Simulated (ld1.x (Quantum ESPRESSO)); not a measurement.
# A TM potential for F, from input to tests

Do these settings give a usable potential? It is generated, then checked for transferability, scattering, ghosts and hardness.

The numbers are computed with ld1.x (Quantum ESPRESSO) 7.5 (LDA (PW92), scalar-relativistic, spin-unpolarised reference atom).

## 1. The design

Typed settings, in words:

- element: fluorine (F, Z = 9)
- type: norm-conserving Troullier–Martins (Kleinman–Bylander form)
- frozen core: [He]
- valence charge: 7
- reference configuration: 2s2 2p5
- partial waves: 2s (bound): rc 0.55 bohr; 2p (bound): rc 1.60 bohr; 3d channel at 0.2 Ry: rc 1.60 bohr
- local potential: all-electron potential smoothed inside 0.80 bohr (lloc = -2)
- core correction: a·sin(br)/r model core, default radius (core density twice the valence density)

The outer shells as boxes (Hund's rule for the drawing; the calculation is spin-unpolarised):

```
[He] core
2s [↑↓]
2p [↑↓][↑↓][↑ ]
```

## 2. The generation run

The input, F.in:

```
 &input
   title='F', zed=9., rel=1, dft='PW', iswitch=3,
   config='[He] 2s2 2p5 3d-2',
   nld=3, rlderiv=1.75, eminld=-4.0, emaxld=5.0, deld=0.02
 /
 &inputp
   pseudotype=2, tm=.true., lloc=-2, rcloc=0.80,
   nlcc=.true.,
   file_pseudopw='F.UPF', file_wfcaegen='ae.wfc', file_wfcncgen='nc.wfc', file_beta='beta', file_chi='chi'
 /
3
2S  1  0   2.00   0.00  0.55  0.55  0.0
2P  2  1   5.00   0.00  1.60  1.60  0.0
3D  3  2  -2.00   0.20  1.60  1.60  0.0
 &test
   configts(1)='2s2 2p5'
 /
```

Launch:

```
ld1.x < F.in > F.out
```

Output in F.out (without the banner and most projector matrices):

```text
     Program LD1 v.7.5
     --------------------------- All-electron run ----------------------------

     F
     scalar relativistic calculation

     atomic number is  9.00
     dft =PW   lsd =0 sic =0 latt =0  beta=0.20 tr2=1.0E-14
     Exchange-correlation= PW
                           (   1   4   0   0   0   0   0)
     mesh =1105 r(mesh) =  99.76081 a.u. xmin = -7.00 dx = 0.01250
     1 Ry =  13.60569312 eV, c = 137.03599908

     n l     nl                  e(Ry)          e(Ha)          e(eV)
     1 0     1S 1( 2.00)       -48.4315       -24.2158      -658.9448
     2 0     2S 1( 2.00)        -2.1792        -1.0896       -29.6490
     2 1     2P 1( 5.00)        -0.8302        -0.4151       -11.2953

     final scf error:  5.0E-15 reached in  40 iterations

     Etot =    -198.377594 Ry,     -99.188797 Ha,   -2699.064669 eV

     Ekin =     197.872565 Ry,      98.936283 Ha,    2692.193401 eV
     Encl =    -476.135291 Ry,    -238.067645 Ha,   -6478.150648 eV
     Eh   =      99.142751 Ry,      49.571376 Ha,    1348.905851 eV
     Exc  =     -19.257620 Ry,      -9.628810 Ha,    -262.013274 eV

     normalization and overlap integrals

     s(1S/1S) =  1.000000  <r> =   0.1772  <r2> =    0.0424  r(max) =   0.1154
     s(2S/2S) =  1.000000  <r> =   1.0100  <r2> =    1.2456  r(max) =   0.7713
     s(2P/2P) =  1.000000  <r> =   1.1044  <r2> =    1.6353  r(max) =   0.7066

     ------------------------ End of All-electron run ------------------------

     --------------------- Generating NC pseudopotential ---------------------

      Generating local potential from pseudized AE potential:
      Matching radius rcloc =   0.8000
      Enforcing V''(0)=0 (lloc=-2)

      Local pseudo, rcloc= 0.801 Estimated cut-off energy=    47.44 Ry

      Computing core charge for nlcc:

       r > 0.28 : true rho core
       r < 0.28 : rho core = a sin(br)/r    a=  19.38  b=   8.92

      Integrated core pseudo-charge :   0.93

      Wfc   2S  rcut= 0.550  Using Troullier-Martins method

      Wfc   2P  rcut= 1.612  Using Troullier-Martins method

      Wfc   3D  rcut= 1.612  Using Troullier-Martins method

     ------------------- End of pseudopotential generation -------------------

     [... the all-electron block is printed once more ...]


     Computing logarithmic derivative in   1.74900
     Computing logarithmic derivative in   1.74900
     Computing the partial wave expansion
     R is outside the sphere for l=    0 j= 0.00
     R is outside the sphere for l=    1 j= 0.00
     R is outside the sphere for l=    2 j= 0.00

     ---------------------- Testing the pseudopotential ----------------------

     F
     scalar relativistic calculation

     atomic number is  9.00   valence charge is  7.00
     dft =PW   lsd =0 sic =0 latt =0  beta=0.20 tr2=1.0E-14
     mesh =1105 r(mesh) =  99.76081 xmin = -7.00 dx = 0.01250

     n l     nl             e AE (Ry)        e PS (Ry)    De AE-PS (Ry)
     1 0     2S   1( 2.00)       -2.17916       -2.17916       -0.00000
     2 1     2P   1( 5.00)       -0.83019       -0.83019        0.00000

     eps = 3.6E-16  iter =  6

     Etot =    -198.377594 Ry,     -99.188797 Ha,   -2699.064669 eV
     Etotps =   -49.671541 Ry,     -24.835771 Ha,    -675.815747 eV

     Ekin =      30.937665 Ry,      15.468833 Ha,     420.928380 eV
     Encl =    -105.098498 Ry,     -52.549249 Ha,   -1429.937918 eV
     Ehrt =      41.274128 Ry,      20.637064 Ha,     561.563117 eV
     Ecxc =     -11.427335 Ry,      -5.713668 Ha,    -155.476813 eV
     (Ecc =      -2.435811 Ry,      -1.217906 Ha,     -33.140901 eV)
     Epseu=      -5.357501 Ry,      -2.678750 Ha,     -72.892514 eV

     ---------------------- End of pseudopotential test ----------------------
```

Run time: 1.1 s. Hardware: 1 thread of Neoverse-V1, shared host. (Generation and the later configuration tests together.)

All-electron and pseudo partial waves u(r) = r·R(r), from the program's wave files:

| r (bohr) | 2s AE | 2s PS | 2p AE | 2p PS |
| --- | --- | --- | --- | --- |
| 0.080 | -0.4486 | 0.1075 | 0.0968 | 0.0309 |
| 0.160 | -0.3220 | 0.2145 | 0.2802 | 0.1194 |
| 0.240 | -0.0180 | 0.3240 | 0.4660 | 0.2536 |
| 0.320 | 0.2986 | 0.4476 | 0.6226 | 0.4154 |
| 0.400 | 0.5655 | 0.5994 | 0.7415 | 0.5835 |
| 0.480 | 0.7654 | 0.7668 | 0.8237 | 0.7372 |
| 0.560 | 0.9003 | 0.9003 | 0.8742 | 0.8595 |
| 0.640 | 0.9800 | 0.9800 | 0.8990 | 0.9412 |
| 0.720 | 1.0157 | 1.0157 | 0.9039 | 0.9802 |
| 0.800 | 1.0185 | 1.0185 | 0.8940 | 0.9820 |
| 0.880 | 0.9973 | 0.9973 | 0.8733 | 0.9555 |
| 0.960 | 0.9598 | 0.9598 | 0.8453 | 0.9114 |
| 1.040 | 0.9117 | 0.9117 | 0.8123 | 0.8589 |
| 1.120 | 0.8571 | 0.8571 | 0.7763 | 0.8050 |
| 1.200 | 0.7994 | 0.7994 | 0.7387 | 0.7537 |
| 1.280 | 0.7408 | 0.7408 | 0.7005 | 0.7068 |
| 1.360 | 0.6828 | 0.6828 | 0.6624 | 0.6643 |
| 1.440 | 0.6268 | 0.6268 | 0.6249 | 0.6252 |
| 1.520 | 0.5732 | 0.5732 | 0.5885 | 0.5885 |
| 1.600 | 0.5227 | 0.5227 | 0.5533 | 0.5533 |
| 1.680 | 0.4754 | 0.4754 | 0.5195 | 0.5195 |
| 1.760 | 0.4314 | 0.4314 | 0.4873 | 0.4873 |
| 1.840 | 0.3908 | 0.3908 | 0.4566 | 0.4566 |
| 1.920 | 0.3533 | 0.3533 | 0.4275 | 0.4275 |
| 2.000 | 0.3191 | 0.3191 | 0.4000 | 0.4000 |
| 2.080 | 0.2877 | 0.2877 | 0.3741 | 0.3741 |

(Continued in part 2 of 2.)
